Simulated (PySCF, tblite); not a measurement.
**C₄H₁₁BrOSi: geometry, infrared bands and NMR shifts**

Wanted: the infrared bands and NMR shifts of C₄H₁₁BrOSi (`CCO[SiH2][C@@H](C)Br`), by calculation.

Programs: tblite 0.8.0 and PySCF 2.14.0, with density-fitted response routines of our own. Each step states its level of theory. These are calculated values for one molecule in the gas phase, unless marked as measured. Atoms are numbered from 0 throughout.

### Step 1. The starting structure

18 atoms, charge 0, multiplicity 1; geometry from: force field or distance geometry start.

Bonds of the start (Å): C0–C1 1.51, C1–O2 1.43, O2–Si3 1.66, Si3–C4 1.85, C4–C5 1.51, C4–Br6 1.97, C0–H7 1.09, C0–H8 1.09, C0–H9 1.10, C1–H10 1.11, C1–H11 1.09, Si3–H12 1.47, Si3–H13 1.50, C4–H14 1.11, C5–H15 1.10, C5–H16 1.10, C5–H17 1.09.

### Step 2. Relaxing the molecule with GFN2-xTB

The job: settings as JSON, then the geometry in Å.

```
{"job": {"kind": "relax", "xc": "GFN2-xTB", "basis": "xTB"}, "charge": 0, "multiplicity": 1}
C     -2.977600     0.153700     0.870600
C     -1.930300    -0.751900     0.273200
O     -0.761900     0.023500     0.002100
Si     0.559300    -0.727300    -0.669500
C      1.982800     0.423100    -0.950400
C      2.547300     1.124600     0.266600
Br     3.442300    -0.592000    -1.807300
H     -3.889300    -0.398800     1.111200
H     -3.231800     0.955700     0.170900
H     -2.623200     0.633900     1.789900
H     -1.687800    -1.546700     1.005300
H     -2.316200    -1.218800    -0.633500
H      0.118300    -1.369200    -1.920000
H      0.959400    -1.824000     0.266500
H      1.701100     1.182200    -1.704200
H      3.384000     1.783200     0.009800
H      2.925600     0.415500     1.018000
H      1.789400     1.739700     0.755900
```

On the command line:

```bash
> OMP_NUM_THREADS=1 python probes_run.py task.json out
```

The driver reads the jobs from task.json and runs them one after another.

What it wrote:

```text
step      E/eV     max force
  0    -655.72471    2.196
  1    -655.81985    0.614
  2    -655.83995    0.355
  3    -655.85256    0.290
  4    -655.86115    0.290
  5    -655.86889    0.208
  6    -655.87538    0.172
  7    -655.88225    0.182
  8    -655.88817    0.216
  9    -655.89275    0.203
 10    -655.89624    0.133
 11    -655.89880    0.119
 12    -655.90054    0.103
 13    -655.90180    0.088
 14    -655.90285    0.096
 15    -655.90384    0.091
 16    -655.90476    0.094
 17    -655.90563    0.087
 18    -655.90663    0.084
 19    -655.90795    0.105
 20    -655.90970    0.138
 21    -655.91197    0.132
 22    -655.91490    0.128
 23    -655.91844    0.200
 24    -655.92184    0.195
 25    -655.92443    0.126
 26    -655.92628    0.114
 27    -655.92779    0.127
 28    -655.92943    0.170
 29    -655.93088    0.137
 30    -655.93188    0.073
 31    -655.93257    0.072
 32    -655.93326    0.083
 33    -655.93395    0.097
 34    -655.93450    0.063
 35    -655.93487    0.052
 36    -655.93519    0.053
 37    -655.93563    0.077
 38    -655.93624    0.088
 39    -655.93689    0.063
 40    -655.93743    0.046
 41    -655.93783    0.049
 42    -655.93820    0.063
 43    -655.93862    0.057
 44    -655.93908    0.050
 45    -655.93949    0.045
 46    -655.93985    0.050
 47    -655.94020    0.049
 48    -655.94054    0.052
 49    -655.94084    0.045
 50    -655.94109    0.046
 51    -655.94133    0.045
 52    -655.94157    0.035
 53    -655.94181    0.037
 54    -655.94205    0.038
 55    -655.94229    0.037
 56    -655.94250    0.032
 57    -655.94269    0.033
 58    -655.94290    0.037
 59    -655.94310    0.034
 60    -655.94324    0.030
 61    -655.94333    0.017
 62    -655.94340    0.018
 63    -655.94345    0.020
 64    -655.94349    0.016
 65    -655.94352    0.012
 66    -655.94354    0.012
 67    -655.94356    0.010
```

Step by step: (not every step is listed)

```tsv
step	energy from step 0 (eV)	largest force (eV/Å)
0	0.0000	2.1957
1	-0.0951	0.6141
2	-0.1152	0.3549
3	-0.1279	0.2903
4	-0.1364	0.2899
5	-0.1442	0.2078
6	-0.1507	0.1722
7	-0.1575	0.1817
8	-0.1635	0.2163
13	-0.1771	0.0883
18	-0.1819	0.0840
23	-0.1937	0.1998
28	-0.2047	0.1703
33	-0.2092	0.0969
38	-0.2115	0.0883
43	-0.2139	0.0571
48	-0.2158	0.0519
53	-0.2171	0.0366
58	-0.2182	0.0373
62	-0.2187	0.0179
63	-0.2187	0.0201
64	-0.2188	0.0164
65	-0.2188	0.0122
66	-0.2188	0.0118
67	-0.2189	0.0100
```

Distances of close pairs at the start and the end, largest changes first:

```tsv
bond	before (Å)	after (Å)	change (Å)
O2–Si3	1.661	1.613	-0.049
Si3–C4	1.852	1.900	+0.048
Si3–H13	1.496	1.466	-0.031
C1–O2	1.428	1.402	-0.027
C4–H14	1.106	1.090	-0.017
C1–H10	1.107	1.096	-0.012
C0–C1	1.508	1.520	+0.012
C5–H16	1.100	1.089	-0.011
```

The final coordinates are the input of the step that follows.

### Step 3. Infrared spectrum with GFN2-xTB

The job: settings as JSON, then the geometry in Å.

```
{"job": {"kind": "ir", "xc": "GFN2-xTB", "basis": "xTB"}, "charge": 0, "multiplicity": 1}
C     -2.798682     0.317669     0.857843
C     -1.885881    -0.767500     0.311558
O     -0.657402    -0.205370    -0.061919
Si     0.603627    -0.959308    -0.726698
C      1.855715     0.452744    -0.944610
C      2.322289     1.109427     0.336031
Br     3.387796    -0.398765    -1.841608
H     -3.762060    -0.107541     1.124034
H     -2.944592     1.090472     0.107897
H     -2.352953     0.770953     1.739199
H     -1.709835    -1.540673     1.067519
H     -2.340155    -1.249963    -0.561012
H      0.284404    -1.551013    -2.027674
H      1.180202    -1.982903     0.149719
H      1.516946     1.205620    -1.655597
H      3.074504     1.873814     0.140512
H      2.749601     0.373700     1.015359
H      1.467716     1.574955     0.824497
```

What it wrote:

```text
mode    cm-1     km/mol
  1      14.1      0.68
  2      59.2      0.72
  3      63.7      1.41
  4     100.4      3.37
  5     142.6      0.34
  6     206.3      2.02
  7     216.2      0.70
  8     235.7      0.24
  9     263.9      3.14
 10     302.6      4.31
 11     364.4      0.95
 12     517.1     62.38
 13     563.3     59.40
 14     620.3     11.92
 15     717.8     12.25
 16     775.8    190.40
 17     800.2    175.61
 18     810.6    189.18
 19     825.9      2.53
 20     994.9      6.65
 21    1010.1     60.33
 22    1040.1     18.27
 23    1099.3     16.80
 24    1103.1      3.20
 25    1144.9     10.13
 26    1153.9    271.34
 27    1171.6     32.99
 28    1263.6      4.25
 29    1267.8     15.55
 30    1344.6     10.43
 31    1400.3     11.29
 32    1411.5     11.67
 33    1474.7      4.98
 34    1487.3      6.21
 35    1490.3      1.74
 36    1492.8      3.00
 37    1497.8      2.49
 38    2240.7    323.85
 39    2281.1    120.20
 40    2904.9     48.50
 41    2930.2     49.96
 42    2971.8     15.36
 43    3006.1     26.85
 44    3020.7     22.27
 45    3026.7     10.89
 46    3048.0     23.82
 47    3049.3     14.24
 48    3052.3     27.87
```

Which atoms move in the most intense modes:

```tsv
cm⁻¹	km/mol	atoms
517	62.4	H12 27 %, H13 19 %, C4 18 %, Si3 18 %
776	190.4	H12 29 %, H13 27 %, O2 19 %, Si3 10 %
800	175.6	Si3 28 %, O2 15 %, C1 13 %, H12 11 %
811	189.2	H13 44 %, H12 43 %
1010	60.3	H7 27 %, O2 22 %, C0 22 %
1154	271.3	O2 47 %, C1 35 %
2241	323.9	H13 62 %, H12 34 %
2281	120.2	H12 63 %, H13 35 %
```

### Step 4. Nuclear shieldings: PBE0/pcSseg-1

Same as in step 3 but for these lines:

```diff
@@ -1,2 +1,2 @@
-{"job": {"kind": "ir", "xc": "GFN2-xTB", "basis": "xTB"}, "charge": 0, "multiplicity": 1}
+{"job": {"kind": "nmr", "xc": "PBE0", "basis": "pcSseg-1"}, "charge": 0, "multiplicity": 1}
 C     -2.798682     0.317669     0.857843
```

Method: GIAO PBE0/pcSseg-1 NMR shielding, non-relativistic, gas phase.

What it wrote:

```text
coarse grid: 66840 points
cycle   1  E = -3096.8446585196  dE = -6.102e-01  |g| = 9.671e-01  |ddm| = 3.694e+00
cycle   2  E = -3096.7179559666  dE =  1.267e-01  |g| = 1.133e+00  |ddm| = 1.591e+00
cycle   3  E = -3096.9321535468  dE = -2.142e-01  |g| = 2.728e-01  |ddm| = 1.290e+00
cycle   4  E = -3096.9446689960  dE = -1.252e-02  |g| = 5.106e-02  |ddm| = 2.301e-01
cycle   5  E = -3096.9451229952  dE = -4.540e-04  |g| = 1.453e-02  |ddm| = 4.502e-02
cycle   6  E = -3096.9451719599  dE = -4.896e-05  |g| = 2.335e-03  |ddm| = 1.191e-02
cycle   7  E = -3096.9451726039  dE = -6.440e-07  |g| = 9.757e-04  |ddm| = 2.286e-03
final grid: 140136 points
cycle   8  E = -3096.9451492418  dE =  2.622e-07  |g| = 1.536e-03  |ddm| = 2.852e-03
cycle   9  E = -3096.9451483891  dE =  8.526e-07  |g| = 2.415e-03  |ddm| = 3.445e-03
cycle  10  E = -3096.9451498113  dE = -1.422e-06  |g| = 9.156e-05  |ddm| = 2.110e-03
cycle  11  E = -3096.9451498132  dE = -1.941e-09  |g| = 8.983e-06  |ddm| = 7.765e-05
cycle  12  E = -3096.9451498132  dE = -1.455e-11  |g| = 4.908e-06  |ddm| = 1.530e-05
converged SCF energy = -3096.9451498132

GIAO shielding tensors (ppm)
atom      isotropic    diamagn.    paramagn.     s11        s22        s33       span
  0 C      166.684     246.244     -79.560    148.882    165.198    185.972     37.089
  1 C      124.235     241.466    -117.231     94.762    109.018    168.927     74.165
  2 O      295.477     403.242    -107.764    278.911    290.533    316.988     38.078
  3 Si     376.378     881.195    -504.817    340.117    356.931    432.087     91.970
  4 C      146.037     251.360    -105.323    110.790    140.585    186.736     75.947
  5 C      162.849     247.209     -84.360    145.721    158.150    184.678     38.957
  6 Br    2351.979    3122.281    -770.302   1787.376   2230.372   3038.188   1250.812
  7 H       30.720      26.606       4.114     26.650     27.573     37.936     11.286
  8 H       30.244      29.437       0.806     26.547     28.830     35.354      8.807
  9 H       30.202      29.807       0.395     26.423     28.928     35.256      8.833
 10 H       27.827      29.593      -1.766     22.507     27.980     32.993     10.486
 11 H       27.814      29.076      -1.262     22.378     27.999     33.065     10.687
 12 H       26.976      29.858      -2.882     22.598     27.027     31.304      8.706
 13 H       27.216      30.249      -3.033     23.432     27.197     31.020      7.588
 14 H       28.227      31.595      -3.368     22.423     27.351     34.908     12.485
 15 H       29.716      28.872       0.844     24.732     27.978     36.438     11.706
 16 H       30.284      30.223       0.061     27.043     28.047     35.761      8.718
 17 H       29.882      31.966      -2.084     23.750     28.584     37.312     13.562
```

It took 57 s on 1 thread of Intel Xeon at 2.70GHz, shared host; peak memory 0.85 GiB.

Shifts follow as δ = σ(reference) − σ, with reference shieldings (ppm) from runs at the same level and on the same kind of geometry: 1H TMS 31.72, 13C TMS 186.9, 29Si TMS 349.2, 17O H2O 336.1, 79Br HBr 2622. The references are single molecules in the gas phase, so shifts against H2O, NH3, PH3, H3PO4 or CFCl3 are not on the usual liquid scales and can be off by tens of ppm. Atoms listed in one row are averaged.

```tsv
atoms	environment	σ (ppm)	δ (ppm)	δ scaled to CDCl3
C1	sp3 CH2 bonded to O	124.2	62.7	59.3
C4	sp3 CH bonded to Br and Si	146.0	40.9	23.1
C5	methyl carbon	162.8	24.1	21.6
C0	methyl carbon	166.7	20.2	17.8
H12	hydrogen on a silicon bonded to C, O	26.98	4.74	–
H13	hydrogen on a silicon bonded to C, O	27.22	4.50	–
H11	hydrogen on an sp3 CH2 bonded to O	27.81	3.90	3.79
H10	hydrogen on an sp3 CH2 bonded to O	27.83	3.89	3.77
H14	hydrogen on an sp3 CH bonded to Br and Si	28.23	3.49	3.40
H15, H16, H17	hydrogen on a methyl carbon	29.96	1.76	1.76
H7, H8, H9	hydrogen on a methyl carbon	30.39	1.33	1.36
O2	oxygen bonded to C, Si	295.5	40.6	–
Si3	silicon bonded to C, O, 2 H	376.4	-27.2	–
Br6	bromine bonded to C	2352	270	–
```

The scaled column applies a straight-line fit of computed shieldings to shifts measured in CDCl3, with any fitted terms for Cl, Br or S neighbours (root-mean-square error 0.16 ppm for H, 1.9 ppm for C).

Charges from the same density, by scheme (e):

```tsv
atoms	Mulliken	IAO	Hirshfeld	ESP fit
C0	-0.28	-0.42	-0.12	-0.46
C1	0.03	-0.04	0.01	0.25
O2	-0.64	-0.65	-0.22	-0.26
Si3	0.88	1.01	0.37	0.30
C4	-0.52	-0.41	-0.09	-0.30
C5	-0.21	-0.41	-0.12	-0.29
Br6	-0.18	-0.09	-0.05	-0.11
```

Mayer bond orders: C0–C1 1.07, C1–O2 0.88, O2–Si3 0.99, Si3–C4 0.81, C4–C5 1.01, C4–Br6 0.97.

### Step 5. Results

| quantity | value |
| --- | --- |
| strongest single infrared mode (GFN2-xTB) | 2241 cm⁻¹, 324 km/mol |
| zero-point energy (GFN2-xTB) | 88.6 kcal/mol |
| 13C shifts against TMS (PBE0/pcSseg-1) | 62.7, 40.9, 24.1, 20.2 ppm |
| 1H shifts against TMS (PBE0/pcSseg-1, means over atoms taken as alike) | 4.74, 4.50, 3.90, 3.89, 3.49, 1.76, 1.33 ppm |
| 17O shifts against H2O (PBE0/pcSseg-1) | 40.6 ppm |
| 29Si shifts against TMS (PBE0/pcSseg-1) | -27.2 ppm |
| 79Br shifts against HBr (PBE0/pcSseg-1) | 270 ppm |

In words: The optimisation took 67 steps and gained 0.219 eV; among the close pairs (by a distance rule), O2–Si3 changed most, from 1.661 to 1.613 Å. No mode is imaginary among the 48: a minimum at this level. The strongest single mode, at 2241 cm⁻¹, moves mainly H13 and H12. Unscaled tight-binding wavenumbers are off by several per cent, some by more. Its intensities can rank the bands wrongly. C4 stands next to heavy halogen, whose spin-orbit shielding this run leaves out, so the computed shift lies too far downfield, most of all for carbon beside Br or I. At PBE0/pcSseg-1: The largest span, 1251 ppm, is at Br6, where the paramagnetic term is -770 ppm. Spin-orbit coupling is left out, which matters for shieldings and couplings at and beside the heavy atoms.
